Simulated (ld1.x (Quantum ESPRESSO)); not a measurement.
# Pseudopotential generation for curium: ultrasoft, PBE, part 2 of 2

Task: generate the file, and judge it by its errors in other configurations, its logarithmic derivatives, its ghosts and its cutoff.

ld1.x (Quantum ESPRESSO) 7.5; PBE, scalar-relativistic. Step numbers count through all parts.

## 3. Transferability test

Cm.test.in reads:

```
 &input
   title='Cm', zed=96., rel=1, dft='PBE', iswitch=2,
   config='[Rn] 5f7 6d1 7s1.75 7p0.25'
 /
 &test
   file_pseudo='Cm.UPF', nconf=8,
   configts(1)='5f7 6s2 6p6 6d1 7s1.75 7p0.25',
   configts(2)='5f7 6s2 6p6 6d1 7s2 7p0',
   configts(3)='5f7 6s2 6p6 6d1 7s1 7p0',
   configts(4)='5f7 6s2 6p6 6d1 7s0 7p0',
   configts(5)='5f7 6s2 6p6 6d1 7s0 7p2',
   configts(6)='5f7 6s2 6p6 6d1 7s1.5 7p0',
   configts(7)='5f8 6s2 6p6 6d0 7s1 7p0',
   configts(8)='5f7 6s2 6p5 6d1 7s2 7p0'
 /
```

The run is started by

```console
ld1.x < Cm.test.in > Cm.test.out
```

Cm.test.out, the pseudopotential blocks, each with the warnings that came before it:

```text
     ---------------------- Testing the pseudopotential ----------------------

     Cm
     scalar relativistic calculation

     atomic number is 96.00   valence charge is 18.00
     dft =PBE   lsd =0 sic =0 latt =0  beta=0.20 tr2=1.0E-14
     mesh =1295 r(mesh) = 100.54967 xmin = -7.00 dx = 0.01250

     n l     nl             e AE (Ry)        e PS (Ry)    De AE-PS (Ry)
     4 3     5F   1( 7.00)       -0.52981       -0.52977       -0.00004
     1 0     6S   1( 2.00)       -4.15023       -4.15020       -0.00003
     2 1     6P   1( 6.00)       -1.93752       -1.93749       -0.00003
     3 2     6D   1( 1.00)       -0.17059       -0.17058       -0.00001
     2 0     7S   1( 1.75)       -0.35181       -0.35180       -0.00000
     3 1     7P   1( 0.25)       -0.09601       -0.09601       -0.00000

     eps = 5.2E-16  iter =  6

     Etot =  -62451.254293 Ry,  -31225.627146 Ha, -849692.601051 eV
     Etotps =  -191.335686 Ry,     -95.667843 Ha,   -2603.254632 eV

     Ekin =      79.452470 Ry,      39.726235 Ha,    1081.005927 eV
     Encl =    -352.955179 Ry,    -176.477590 Ha,   -4802.199858 eV
     Ehrt =     172.831815 Ry,      86.415907 Ha,    2351.496634 eV
     Ecxc =     -19.652626 Ry,      -9.826313 Ha,    -267.387604 eV
     Epseu=     -71.012165 Ry,     -35.506083 Ha,    -966.169731 eV

     ---------------------- End of pseudopotential test ----------------------

     ---------------------- Testing the pseudopotential ----------------------

     Cm
     [...]
     n l     nl             e AE (Ry)        e PS (Ry)    De AE-PS (Ry)
     4 3     5F   1( 7.00)       -0.49976       -0.49970       -0.00006
     1 0     6S   1( 2.00)       -4.11977       -4.11978        0.00001
     2 1     6P   1( 6.00)       -1.90726       -1.90738        0.00012
     3 2     6D   1( 1.00)       -0.14747       -0.14746       -0.00001
     2 0     7S   1( 2.00)       -0.33269       -0.33268       -0.00001
     3 1     7P   1( 0.00)       -0.08176       -0.08176       -0.00000

     eps = 4.8E-15  iter = 15

     Etot =  -62451.317564 Ry,  -31225.658782 Ha, -849693.461907 eV
     Etotps =  -191.398994 Ry,     -95.699497 Ha,   -2604.115973 eV
     dEtot_ae =      -0.063272 Ry
     dEtot_ps =      -0.063307 Ry,   Delta E=       0.000036 Ry

     [...]
     ---------------------- End of pseudopotential test ----------------------

     ---------------------- Testing the pseudopotential ----------------------

     Cm
     [...]
     n l     nl             e AE (Ry)        e PS (Ry)    De AE-PS (Ry)
     4 3     5F   1( 7.00)       -0.97118       -0.97129        0.00011
     1 0     6S   1( 2.00)       -4.59271       -4.59247       -0.00024
     2 1     6P   1( 6.00)       -2.37968       -2.37921       -0.00047
     3 2     6D   1( 1.00)       -0.57550       -0.57548       -0.00001
     2 0     7S   1( 1.00)       -0.72665       -0.72663       -0.00002
     3 1     7P   1( 0.00)       -0.40269       -0.40269       -0.00000

     eps = 3.9E-15  iter = 11

     Etot =  -62450.792676 Ry,  -31225.396338 Ha, -849686.320443 eV
     Etotps =  -190.873796 Ry,     -95.436898 Ha,   -2596.970291 eV
     dEtot_ae =       0.461616 Ry
     dEtot_ps =       0.461891 Ry,   Delta E=      -0.000274 Ry

     [...]
     ---------------------- End of pseudopotential test ----------------------

     Warning: n=1, l=0 expected 0 nodes, found 1
     ---------------------- Testing the pseudopotential ----------------------

     Cm
     [...]
     n l     nl             e AE (Ry)        e PS (Ry)    De AE-PS (Ry)
     4 3     5F   1( 7.00)       -1.51824       -1.51854        0.00030
     1 0     6S   1( 2.00)       -5.14254       -5.14188       -0.00066
     2 1     6P   1( 6.00)       -2.92535       -2.92418       -0.00116
     3 2     6D   1( 1.00)       -1.06752       -1.06741       -0.00011
     2 0     7S   1( 0.00)       -1.16813       -1.16801       -0.00012
     3 1     7P   1( 0.00)       -0.77348       -0.77348        0.00000

     eps = 9.3E-15  iter = 22

     Etot =  -62449.849555 Ry,  -31224.924777 Ha, -849673.488621 eV
     Etotps =  -189.930203 Ry,     -94.965101 Ha,   -2584.132054 eV
     dEtot_ae =       1.404738 Ry
     dEtot_ps =       1.405484 Ry,   Delta E=      -0.000746 Ry

     [...]
     ---------------------- End of pseudopotential test ----------------------

     ---------------------- Testing the pseudopotential ----------------------

     Cm
     [...]
     n l     nl             e AE (Ry)        e PS (Ry)    De AE-PS (Ry)
     4 3     5F   1( 7.00)       -0.72047       -0.72046       -0.00001
     1 0     6S   1( 2.00)       -4.34428       -4.34382       -0.00046
     2 1     6P   1( 6.00)       -2.12867       -2.12743       -0.00124
     3 2     6D   1( 1.00)       -0.31228       -0.31221       -0.00007
     2 0     7S   1( 0.00)       -0.46252       -0.46248       -0.00004
     3 1     7P   1( 2.00)       -0.17553       -0.17552       -0.00001

     eps = 1.3E-15  iter = 11

     Etot =  -62450.778151 Ry,  -31225.389076 Ha, -849686.122817 eV
     Etotps =  -190.859284 Ry,     -95.429642 Ha,   -2596.772844 eV
     dEtot_ae =       0.476141 Ry
     dEtot_ps =       0.476403 Ry,   Delta E=      -0.000261 Ry

     [...]
     ---------------------- End of pseudopotential test ----------------------

     ---------------------- Testing the pseudopotential ----------------------

     Cm
     [...]
     n l     nl             e AE (Ry)        e PS (Ry)    De AE-PS (Ry)
     4 3     5F   1( 7.00)       -0.72443       -0.72445        0.00002
     1 0     6S   1( 2.00)       -4.34502       -4.34492       -0.00009
     2 1     6P   1( 6.00)       -2.13261       -2.13245       -0.00016
     3 2     6D   1( 1.00)       -0.35216       -0.35215       -0.00001
     2 0     7S   1( 1.50)       -0.52300       -0.52299       -0.00001
     3 1     7P   1( 0.00)       -0.23465       -0.23465       -0.00000

     eps = 3.6E-15  iter =  9

     Etot =  -62451.104406 Ry,  -31225.552203 Ha, -849690.561736 eV
     Etotps =  -191.185706 Ry,     -95.592853 Ha,   -2601.214050 eV
     dEtot_ae =       0.149887 Ry
     dEtot_ps =       0.149980 Ry,   Delta E=      -0.000093 Ry

     [...]
     ---------------------- End of pseudopotential test ----------------------

     Warning: n=4, l=3 expected 0 nodes, found 1
     ---------------------- Testing the pseudopotential ----------------------

     Cm
     [...]
     n l     nl             e AE (Ry)        e PS (Ry)    De AE-PS (Ry)
     4 3     5F   1( 8.00)       -0.69560       -0.69421       -0.00139
     1 0     6S   1( 2.00)       -4.34306       -4.33584       -0.00722  !
     2 1     6P   1( 6.00)       -2.18732       -2.18602       -0.00131
     3 2     6D   1( 0.00)       -0.48807       -0.48829        0.00021
     2 0     7S   1( 1.00)       -0.67175       -0.67162       -0.00013
     3 1     7P   1( 0.00)       -0.37457       -0.37458        0.00001

     eps = 4.6E-16  iter = 16

     Etot =  -62451.096176 Ry,  -31225.548088 Ha, -849690.449768 eV
     Etotps =  -191.173270 Ry,     -95.586635 Ha,   -2601.044845 eV
     dEtot_ae =       0.158116 Ry
     dEtot_ps =       0.162416 Ry,   Delta E=      -0.004300 Ry

     [...]
     ---------------------- End of pseudopotential test ----------------------
```

1 test gave no usable energy difference (5f7 6s2 6p5 6d1 7s2 7p0); the test run stopped with "negative rho".

Energies count from the reference configuration 5f7 6s2 6p6 6d1 7s1.75 7p0.25; the error is all-electron less pseudo. A star marks tests that logged a warning.

```csv
valence configuration,charge,ΔE all-electron (eV),error AE − PS (meV)
5f7 6s2 6p6 6d1 7s2 7p0,0,-0.861,+0.5
5f7 6s2 6p6 6d1 7s1 7p0,+1,6.281,-3.7
5f7 6s2 6p6 6d1 7s0 7p0 *,+2,19.112,-10
5f7 6s2 6p6 6d1 7s0 7p2,0,6.478,-3.6
5f7 6s2 6p6 6d1 7s1.5 7p0,+0.5,2.039,-1.3
5f8 6s2 6p6 6d0 7s1 7p0 *,+1,2.151,-59
```

## 4. Does it scatter like the atom?

Taken from the files of the generation run. The phase is arctan(r·u′/u) with u = r·R, unwrapped, with energies in Ry. A pole is an energy at which the radial function vanishes at the test radius. The pseudo phase is shifted by a multiple of π to meet the all-electron one at the reference energy. Levels narrower than the energy grid can be missing from the poles. The last column is the largest difference on the grid between −1 and +1 Ry.

| channel | radius (bohr) | reference (Ry) | poles AE | poles PS | window around the reference with phases within 0.05 rad (Ry) | largest difference near zero (rad) |
| --- | --- | --- | --- | --- | --- | --- |
| s | 3.42 | -0.35 | -4.15, 1.05 | -4.15, 1.05 | below 3.4 | 0.000 |
| p | 3.42 | -0.10 | -1.88, 2.45 | -1.88, 2.37 | below 3.7 | 0.006 |
| d | 3.42 | -0.17 | 0.36, 4.61 | 0.36, 4.63 | the whole range | 0.001 |
| f | 3.42 | -0.53 | -0.50, 2.79 | -0.50, 2.87 | below 4.0 | 0.002 |

Phases (rad) along the scan:

```csv
E (Ry),p AE,p PS,s AE,s PS
-6.00,1.445,1.445,1.443,1.443
-5.48,1.438,1.438,1.435,1.435
-4.96,1.431,1.431,1.426,1.426
-4.44,1.421,1.421,1.412,1.412
-3.92,1.409,1.409,-1.726,-1.726
-3.40,1.393,1.393,-1.747,-1.747
-2.88,1.368,1.367,-1.769,-1.769
-2.36,1.308,1.308,-1.800,-1.800
-1.84,-1.623,-1.623,-1.849,-1.849
-1.32,-1.794,-1.794,-1.944,-1.944
-0.80,-1.881,-1.881,-2.224,-2.223
-0.28,-2.043,-2.043,-3.642,-3.642
0.24,-2.610,-2.611,-4.475,-4.475
0.76,-4.046,-4.052,-4.659,-4.659
1.28,-4.484,-4.490,-4.747,-4.747
1.80,-4.624,-4.630,-4.815,-4.815
2.32,-4.698,-4.707,-4.894,-4.895
2.84,-4.752,-4.766,-5.035,-5.040
3.36,-4.802,-4.829,-5.506,-5.545
3.88,-4.865,-4.928,-7.086,-7.147
4.40,-4.975,-5.215,-7.567,-7.587
4.92,-5.301,-6.886,-7.701,-7.714
```

## 5. Plane-wave convergence, by spherical Bessel functions

This step uses the generator's waves and projectors in a separate script. Basis: spherical Bessel functions vanishing at 20 bohr, q² up to the cutoff; potential fixed at the reference.

All-electron valence levels (Ry): 6s -4.1502, 7s -0.3518, 6p -1.9375, 7p -0.0960, 6d -0.1706, 5f -0.5298. The lowest levels of each channel (Ry) by cutoff; the last column sums, over occupied levels, occupation times the distance from the level at 400 Ry. A positive value at high cutoff is not a bound level.

| cutoff (Ry) | s #1 | s #2 | p #1 | p #2 | d #1 | f #1 | Σ f·Δε (mRy) |
| --- | --- | --- | --- | --- | --- | --- | --- |
| 8 | -4.1281 | -0.3179 | -1.9352 | -0.0756 | -0.1605 | 0.0828 | 4423.3 |
| 18 | -4.1499 | -0.3517 | -1.9375 | -0.0958 | -0.1710 | 0.0827 | 4290.7 |
| 40 | -4.1502 | -0.3524 | -1.9376 | -0.0962 | -0.1710 | -0.2606 | 1885.5 |
| 60 | -4.1502 | -0.3524 | -1.9376 | -0.0962 | -0.1710 | -0.5221 | 54.9 |
| 90 | -4.1502 | -0.3524 | -1.9376 | -0.0962 | -0.1710 | -0.5288 | 7.8 |
| 110 | -4.1502 | -0.3524 | -1.9376 | -0.0962 | -0.1710 | -0.5297 | 1.5 |
| 140 | -4.1502 | -0.3524 | -1.9376 | -0.0962 | -0.1710 | -0.5298 | 1.0 |
| 180 | -4.1502 | -0.3524 | -1.9376 | -0.0962 | -0.1710 | -0.5299 | 0.3 |
| 400 | -4.1502 | -0.3524 | -1.9376 | -0.0962 | -0.1710 | -0.5299 | 0.0 |

The sum stays within 10 mRy from 90 Ry and within 1 mRy from 140 Ry. The sum leaves out empty levels, which can need more. Ghost test: no level below the all-electron spectrum of its channel (s, p, d, f tested).

## 6. Outcome

The summary covers parts 1 to 2.

| quantity | value |
| --- | --- |
| cutoffs for 10 and 1 mRy, occupied levels | 90 Ry and 140 Ry |
| bound ghosts | none found |
| largest test error (AE − PS) | -59 meV, for 5f8 6s2 6p6 6d0 7s1 7p0 (one of 2 tests with a warning) (1 test unsolved) |
| largest phase difference near zero energy, channels read | 0.006 rad |
| lowest eigenvalue of the overlap (Bessel basis) | 0.071 (p) |
| density cutoff estimated by the generator | 429 Ry |

By total energies transferability is fair where solved: the largest error is 59 meV on 2.2 eV, for 5f8 6s2 6p6 6d0 7s1 7p0. The potential is hard: the looser tolerance needs 90 Ry. The slowest occupied level is 5f: taken alone it needs 100 Ry to come within 1 mRy, against 18 Ry for 7s. The Bessel-basis test finds no level below the valence levels. Near zero energy the phases of the channels with partial waves agree within 0.006 rad. All of this concerns the isolated atom, not yet a solid.

Cost: the calculation behind this needed 3.1 s on one thread of Arm Neoverse V1. The machine was shared, so the time is rough.
